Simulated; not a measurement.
# SrRe (L11 type): how the settings move a single-point run

Aim: see which settings change the result for SrRe (L11 type), by how much, and at what cost.

Method: reference: DFT, r2SCAN, PAW with the program's default frozen-core files, scalar-relativistic.

7 further runs of the same task are left out: 6 that didn't finish, 1 set aside as unsound or not needed.

**1. The structure to begin with**

The structure is triclinic, space group P-1 (No. 2). Conventional cell: a = 2.905 Å, b = 2.944 Å, c = 5.768 Å, α = 75.48°, β = 75.55°, γ = 61.29°. Around Re (site symmetry -1) lie 6 Re at 2.91 to 2.98 Å and 6 Sr at 3.23 to 3.25 Å. Sr (site symmetry -1) has 6 Sr at 2.91 to 2.98 Å and 6 Re at 3.23 to 3.25 Å as nearest neighbours.

Cell or atoms stand a little off a more symmetric structure (R-3m at a tolerance of 0.3 Å), so results at this geometry aren't those of that ideal crystal.

Coordinates:

```xyz
2
Lattice="1.4589 -0.8276 5.5183 0.0255 1.6993 5.5183 -1.4844 -0.8717 5.5183" Properties=species:S:1:pos:R:3 pbc="T T T"
Re    0.0000    0.0000    0.0000
Sr    0.0000    0.0000    8.2774
```

**2. Baseline**

Input file input.yaml:

```yaml
crystal:
  lattice:
    - [1.4589109691, -0.8275860819, 5.5182657945]
    - [0.0254898276, 1.6993218403, 5.5182657945]
    - [-1.4844007967, -0.8717357584, 5.5182657945]
  atoms:
    - { symbol: Re, position: [0.0, 0.0, 0.0] }
    - { symbol: Sr, position: [0.5, 0.5, 0.5] }
kpoints:
  mp_grid: { grid: [12, 12, 12] }
scf:
  occupations: { method: fermi_dirac, width: 0.05 }
hamiltonian:
  xc: r2scan
  pseudopotentials: { kind: paw }
output:
  forces: true
  stress: true
  eigenvalues: true
  efg: { contact_densities: true }
```

Command:

```console
dft run input.yaml --threads 1 --pin off --max-ram 2048MiB --backend cpu --events-out ev --progress --plain --runs-dir out
```

From the output:

```text
[...]
Basis set: ecut = 500 eV, 1051 PW (Γ), FFT grids on a1−a2, a1−a3, a1, exchange–correlation on 96×96×180 points (64 copies of the dense FFT grid, shifted against one another)
[...]
k-points: 868 of 1728
[...]
SCF iter   1: F=—  HF=-14432.802312 eV  |F-HF|=—  |Δ(HF+E_count)|=         —  Δρ=1.62e-2  dr2=4.58e-1  dr2_τ=6.97e-2  ethr=1.77e-3  ⟨swp⟩=7.5  Hψ=95885  notcnv=0
preconditioner: auto → none  [metal: Δε(μ)=0.006 eV  Ē_g=11.164 eV  σ=0.050 eV  W_gap=0.03  n_scr=8 (ndim 8)  ℏωp=22.4 eV  f_vac=0.000  D(μ)=1.27/eV (n_scr^D=4)  sad-step TF]
SCF iter   2: F=—  HF=-14432.879902 eV  |F-HF|=—  |Δ(HF+E_count)|=   7.76e-2  Δρ=6.35e-3  dr2=4.62e-2  dr2_τ=9.66e-3  ethr=1.77e-3  ⟨swp⟩=2.0  Hψ=25154  notcnv=0
[...]
SCF iter   7: F=—  HF=-14432.882930 eV  |F-HF|=—  |Δ(HF+E_count)|=   5.00e-6  Δρ=6.95e-5  dr2=3.39e-6  dr2_τ=5.53e-8  ethr=1.31e-7  ⟨swp⟩=1.5  Hψ=15578  notcnv=0
SCF iter   8: F=-14432.882930 eV  HF=-14432.882930 eV  |F-HF|=4.72e-8  |Δ(HF+E_count)|=   2.67e-7  Δρ=9.94e-6  dr2=7.20e-8  dr2_τ=1.77e-9  ethr=4.00e-10  ⟨swp⟩=5.3  Hψ=71950  notcnv=0
[...]
SCF converged after 8 iterations
Free energy (F): -14432.882930 eV
[...]
E sigma→0 (E₀):  -14432.875852 eV
[...]
Fermi energy:    15.953964 eV
[...]
  P = ⅓ Tr σ = 0.0114 GPa (0.114 kbar)
[...]
```

Run time: 86 s. Hardware: 1 thread of Arm Neoverse V1, shared host; peak memory 0.94 GiB.

**3. Changed: n_extra_bands 8, scf.algorithm density_mixing**

Edit input.yaml of step 2 so:

```diff
@@ -12,2 +12,4 @@
   occupations: { method: fermi_dirac, width: 0.05 }
+  n_extra_bands: 8
+  algorithm: density_mixing
 hamiltonian:
```

Command:

```console
dft run input.yaml --threads 1 --pin off --max-ram 2048MiB --backend cpu --events-out ev --progress --plain --runs-dir out
```

Output (excerpt; [...] marks lines left out):

```text
[...]
scf.n_extra_bands = 8 over 13 filled bands (N_el = 25.0): the run solves 21 bands
Sr, Re: output.efg is read without spin–orbit coupling, which moves field gradients at and beside such atoms by some per cent and up to a factor of two; PAW files take it under magnetization.noncollinear and magnetization.spin_orbit
[...]
Pseudopotentials: kind: paw
Pseudopotential: Re, paw, valence charge 15, recommended cutoff 500 eV (meta_gga)
Pseudopotential: Sr, paw, valence charge 10, recommended cutoff 500 eV (meta_gga)
Functional definition: r2SCAN
[...]
Crystal: 2 atoms, lattice volume = 41.391 Å³
Basis set: ecut = 500 eV, 1051 PW (Γ), FFT grids on a1−a2, a1−a3, a1, exchange–correlation on 96×96×180 points (64 copies of the dense FFT grid, shifted against one another)
Bands: 21, of which v1, the nominal top of the filled ones, is band 13 counted from 1 (12 counted from 0)
Symmetry: 2 space group operations
Space group: P-1 (ITA 2), of the structure as read, at distance tolerance 3.5e-5 Å
k-points: 868 of 1728
[...]
SCF iter   1: F=—  HF=-14432.802612 eV  |F-HF|=—  |Δ(HF+E_count)|=         —  Δρ=1.63e-2  dr2=4.65e-1  dr2_τ=7.02e-2  ethr=1.77e-3  ⟨swp⟩=7.4  Hψ=120477  notcnv=0  defer=567
[...]
SCF iter   9: F=-14432.882930 eV  HF=-14432.882930 eV  |F-HF|=4.37e-11  |Δ(HF+E_count)|=   1.13e-8  Δρ=1.61e-6  dr2=3.96e-10  dr2_τ=1.32e-10  ethr=4.00e-10  ⟨swp⟩=11.7  Hψ=82605  notcnv=0
[...]
SCF converged after 9 iterations
Free energy (F): -14432.882930 eV
[...]
E sigma→0 (E₀):  -14432.875853 eV
Entropy (-TS):   -0.014155 eV (-7.078 meV/atom)
Fermi energy:    15.953931 eV
[...]
--- Forces (eV/Å), atoms counted from 1 ---
  atom   1  Re     0.00000000     0.00000000     0.00000000
  atom   2  Sr     0.00000000     0.00000000     0.00000000
[...]
--- Stress (GPa, compression-positive) ---
       -0.366466      -0.274294      -0.608158
       -0.274294       0.448280       0.044134
       -0.608157       0.044134      -0.046932
  P = ⅓ Tr σ = 0.0116 GPa (0.116 kbar)
--- PAW observables at the nuclei: V_zz in 10²¹ V/m², potentials from the cell's mean, atoms counted from 1 ---
  atom   1  Re V_zz =   +34.182326   η = 0.1021   by run symmetry: allowed
            electrostatic potential = -15132.751708 V   contact ρ = 9539214.947204 e/Å³
  atom   2  Sr V_zz =   -31.257123   η = 0.0517   by run symmetry: allowed
            electrostatic potential = -5517.974547 V   contact ρ = 400772.789037 e/Å³
--- Band table (eV; the first three rows and the last of 868) ---
  k-point 0: bands = ["-65.7916", "-27.0329", "-26.7499", "-26.7009", "-21.7106", "-2.8749", "-1.4420", "-1.3243", "8.6469", "12.7351", "14.8559", "15.4289", "16.2954", "16.9465", "17.1253", "17.3397", "19.7368", "20.4180", "24.8447", "25.0843", "26.0956"]
[...]
```

It took 1.7 min on 1 thread of Arm Neoverse V1, shared host; peak memory 1 GiB.

The changed band count and solver doesn't alter the result here (within 0.5 meV/atom). Cost: 9 SCF cycles against 8.

**4. All runs together**

```csv
run,ending,energy change,pressure (GPa),gap (eV),force (eV/Å),cycles,time
reference,converged,0,0.0,0.00,0.00,8,86 s
"1: n_extra_bands 8, scf.algorithm density_mixing",converged,0.0 meV/atom,0.0,0.00,0.00,9,1.7 min
```

Residual by cycle in the longest SCF loop of each run; runs are numbered as in the table. The quantity is the density residual dr2, in eV.

```csv
cycle,reference,run 1
1,0.458,0.465
2,0.0462,0.0446
3,0.0137,0.0124
4,5.5e-4,6.0e-4
5,1.4e-4,1.2e-4
6,3.3e-5,2.7e-5
7,3.4e-6,3.1e-6
8,7.2e-8,1.0e-7
9,-,4.0e-10
```

The changed band count and solver doesn't alter the result here (within 0.5 meV/atom). Cost: 9 SCF cycles against 8.
